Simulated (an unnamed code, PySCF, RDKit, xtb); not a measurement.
# Isomers of C5H7FO2, a sample narrowed down, part 3 of 3

Which of a sample of isomers of C5H7FO2 is the most stable in the gas at 298.15 K, and what are its properties? The sample is small against all isomers, and the most stable one of this formula need not be in it.

xtb, the unnamed code and PySCF; isolated molecules. Earlier steps stand in the parts before.

**16. The cation at the same geometry (PBE0/def2-SVPD)**

File input.yaml:

```yaml
crystal:
  periodic: [false, false, false]
  atoms:
    - {symbol: C, position_ang: [-1.338306, -0.158109, 0.839766]}
    - {symbol: C, position_ang: [-0.089431, 0.189818, 1.600074]}
    - {symbol: C, position_ang: [0.864881, 1.151810, 0.948335]}
    - {symbol: C, position_ang: [1.382232, 0.904982, -0.407406]}
    - {symbol: C, position_ang: [2.733896, 1.413783, -0.820709]}
    - {symbol: F, position_ang: [3.669081, 0.430968, -0.649437]}
    - {symbol: O, position_ang: [0.171629, -0.245587, 2.694892]}
    - {symbol: O, position_ang: [0.405934, 1.883888, -0.172599]}
    - {symbol: H, position_ang: [-1.103488, -0.541652, -0.165220]}
    - {symbol: H, position_ang: [-1.942733, 0.750243, 0.691055]}
    - {symbol: H, position_ang: [-1.909093, -0.906451, 1.402315]}
    - {symbol: H, position_ang: [1.504400, 1.692077, 1.658529]}
    - {symbol: H, position_ang: [1.040223, 0.009462, -0.946647]}
    - {symbol: H, position_ang: [3.001875, 2.297778, -0.218512]}
    - {symbol: H, position_ang: [2.713826, 1.708347, -1.884394]}
basis:
  gaussian:
    orbitals: def2-SVPD
total_charge: 1
magnetization:
  spin_polarized: true
  initial_magnetization: 1
hamiltonian:
  xc: pbe0
```

Run with:

```console
$ dft run input.yaml --threads 2 --pin off --max-ram 5220MiB --events-out events.jsonl --progress --plain --runs-dir runs
```

The log of the run (excerpt; [...] marks lines left out):

```text
Warning: RAYON_NUM_THREADS=2 ignored (pool sized by the plan → 2); use --threads N
Functional definition: PBE0
  name "PBE0"
[...]
1848 factors; their error is unknown
[...]
mean field -12077.57376505 eV, -443.8426493921 hartree, gradient 5.2e-5 eV, S^2 0.757616; 4 other end points of the search recorded, 0 dependent functions left out
reference -12077.57380946 eV, -443.8426510240 hartree; 31, 30 occupied and 194, 195 virtual orbitals, 1848 factors
Total energy: -12077.57380946 eV, -443.8426510240 hartree
```

Run time: 39 s. Hardware: 2 threads of Arm Neoverse N1, shared host; peak memory 0.93 GiB.

Difference from the parent: 9.77 eV.

**17. The anion at the same geometry (PBE0/def2-SVPD)**

File input.yaml:

```yaml
crystal:
  periodic: [false, false, false]
  atoms:
    - symbol: C
      position_ang: [-1.338306, -0.158109, 0.839766]
    - symbol: C
      position_ang: [-0.089431, 0.189818, 1.600074]
    - symbol: C
      position_ang: [0.864881, 1.151810, 0.948335]
    - symbol: C
      position_ang: [1.382232, 0.904982, -0.407406]
    - symbol: C
      position_ang: [2.733896, 1.413783, -0.820709]
    - symbol: F
      position_ang: [3.669081, 0.430968, -0.649437]
    - symbol: O
      position_ang: [0.171629, -0.245587, 2.694892]
    - symbol: O
      position_ang: [0.405934, 1.883888, -0.172599]
    - symbol: H
      position_ang: [-1.103488, -0.541652, -0.165220]
    - symbol: H
      position_ang: [-1.942733, 0.750243, 0.691055]
    - symbol: H
      position_ang: [-1.909093, -0.906451, 1.402315]
    - symbol: H
      position_ang: [1.504400, 1.692077, 1.658529]
    - symbol: H
      position_ang: [1.040223, 0.009462, -0.946647]
    - symbol: H
      position_ang: [3.001875, 2.297778, -0.218512]
    - symbol: H
      position_ang: [2.713826, 1.708347, -1.884394]
basis:
  gaussian:
    orbitals: def2-SVPD
scf:
  lower_state_search: off
total_charge: -1
hamiltonian:
  xc: pbe0
magnetization:
  spin_polarized: true
  initial_magnetization: 1
```

Run with:

```console
$ dft run input.yaml --threads 2 --pin off --max-ram 5220MiB --events-out events.jsonl --progress --plain --runs-dir runs
```

The log of the run (excerpt; [...] marks lines left out):

```text
Warning: RAYON_NUM_THREADS=2 ignored (pool sized by the plan → 2); use --threads N
[... 2 set-up lines as earlier in the session ...]
[...]
1848 factors; their error is unknown
[...]
mean field -12086.48061237 eV, -444.1699699939 hartree, gradient 5.5e-6 eV, S^2 0.754199; 0 other end points of the search recorded, 0 dependent functions left out
reference -12086.48065531 eV, -444.1699715717 hartree; 32, 31 occupied and 193, 194 virtual orbitals, 1848 factors
Total energy: -12086.48065531 eV, -444.1699715717 hartree
Checks for a lower state left out: stability, starts, cluster_reference, orbital_swaps, neighbouring_geometries, increment
```

It took 22 s on 2 threads of Arm Neoverse N1, shared host; peak memory 0.84 GiB.

Parent less the species with the added electron: -0.86 eV. In this basis the extra electron isn't bound at this geometry, so the number hangs on the basis; a diffuse state bound by the dipole can't be described by it.

**18. The triplet at the same geometry (PBE0/def2-SVPD)**

File input.yaml:

```yaml
crystal:
  periodic: [false, false, false]
  atoms:
    - {symbol: C, position_ang: [-1.338306, -0.158109, 0.839766]}
    - {symbol: C, position_ang: [-0.089431, 0.189818, 1.600074]}
    - {symbol: C, position_ang: [0.864881, 1.151810, 0.948335]}
    - {symbol: C, position_ang: [1.382232, 0.904982, -0.407406]}
    - {symbol: C, position_ang: [2.733896, 1.413783, -0.820709]}
    - {symbol: F, position_ang: [3.669081, 0.430968, -0.649437]}
    - {symbol: O, position_ang: [0.171629, -0.245587, 2.694892]}
    - {symbol: O, position_ang: [0.405934, 1.883888, -0.172599]}
    - {symbol: H, position_ang: [-1.103488, -0.541652, -0.165220]}
    - {symbol: H, position_ang: [-1.942733, 0.750243, 0.691055]}
    - {symbol: H, position_ang: [-1.909093, -0.906451, 1.402315]}
    - {symbol: H, position_ang: [1.504400, 1.692077, 1.658529]}
    - {symbol: H, position_ang: [1.040223, 0.009462, -0.946647]}
    - {symbol: H, position_ang: [3.001875, 2.297778, -0.218512]}
    - {symbol: H, position_ang: [2.713826, 1.708347, -1.884394]}
basis:
  gaussian:
    orbitals: def2-SVPD
magnetization:
  spin_polarized: true
  initial_magnetization: 2
hamiltonian:
  xc: pbe0
```

Run with:

```console
$ dft run input.yaml --threads 2 --pin off --max-ram 5220MiB --events-out events.jsonl --progress --plain --runs-dir runs
```

The log of the run (excerpt; [...] marks lines left out):

```text
Warning: RAYON_NUM_THREADS=2 ignored (pool sized by the plan → 2); use --threads N
[... 2 set-up lines as earlier in the session ...]
[...]
1848 factors; their error is unknown
[...]
mean field -12083.63903425 eV, -444.0655439238 hartree, gradient 5.4e-6 eV, S^2 2.007514; 0 other end points of the search recorded, 0 dependent functions left out
reference -12083.63907790 eV, -444.0655455279 hartree; 32, 30 occupied and 193, 195 virtual orbitals, 1848 factors
Total energy: -12083.63907790 eV, -444.0655455279 hartree
```

Wall time 30 s (2 threads of Arm Neoverse N1, shared host); peak memory 0.93 GiB.

It lies 3.70 eV above the singlet.

**19. What came out**

This closing draws on all 3 parts.

| quantity | value |
| --- | --- |
| lowest structure found | CC(=O)[C@@H]1O[C@H]1CF, singlet |
| next finalist | CC(=O)[C@@H]1O[C@@H]1CF, singlet, 2.0 kcal/mol higher in G |
| share at equilibrium, among the finalists | 96.6 % |
| funnel | 10 starts, 10 minima at GFN2-xTB from these starts (11 with those found later), 9 screening runs, 4 relaxed, 4 ranked |
| dipole moment (PBE0/def2-SVPD) | 2.80 D |
| HOMO energy (PBE0/def2-SVPD) | -7.67 eV |
| LUMO energy (PBE0/def2-SVPD) | -1.09 eV |
| HOMO–LUMO gap (PBE0/def2-SVPD) | 6.58 eV |
| lowest excitation (TD-PBE0/def2-SVPD) | 4.32 eV (f = 0.000) |
| strongest of the states computed, same level | 7.52 eV (f = 0.105) |
| lowest triplet excitation, same level, Tamm-Dancoff | 3.71 eV |
| vertical ionisation energy | 9.77 eV |
| vertical electron affinity | -0.86 eV (unbound: the value depends on the basis) |
| vertical triplet less singlet | +3.70 eV |

**Reading.** The search ends on `CC(=O)[C@@H]1O[C@H]1CF`. The next finalist is drawn with the same bonds. GFN2-xTB, HF/STO-3G, r2SCAN-D4/def2-SVP, PBE0-D3(BJ)/def2-SVP, HF/def2-SVP and MP2/def2-SVP already put its bonding pattern lowest among the structures in one piece. 2 minima inside the window were never screened. Lowest found is not proven lowest: the search is finite, and each finalist counts with one conformer. Only 4 drawn patterns were tried, so whole families of isomers are missing, and the result ranks this sample alone. The lowest isomer need not be the one that is made and kept in a bottle, which depends on barriers.
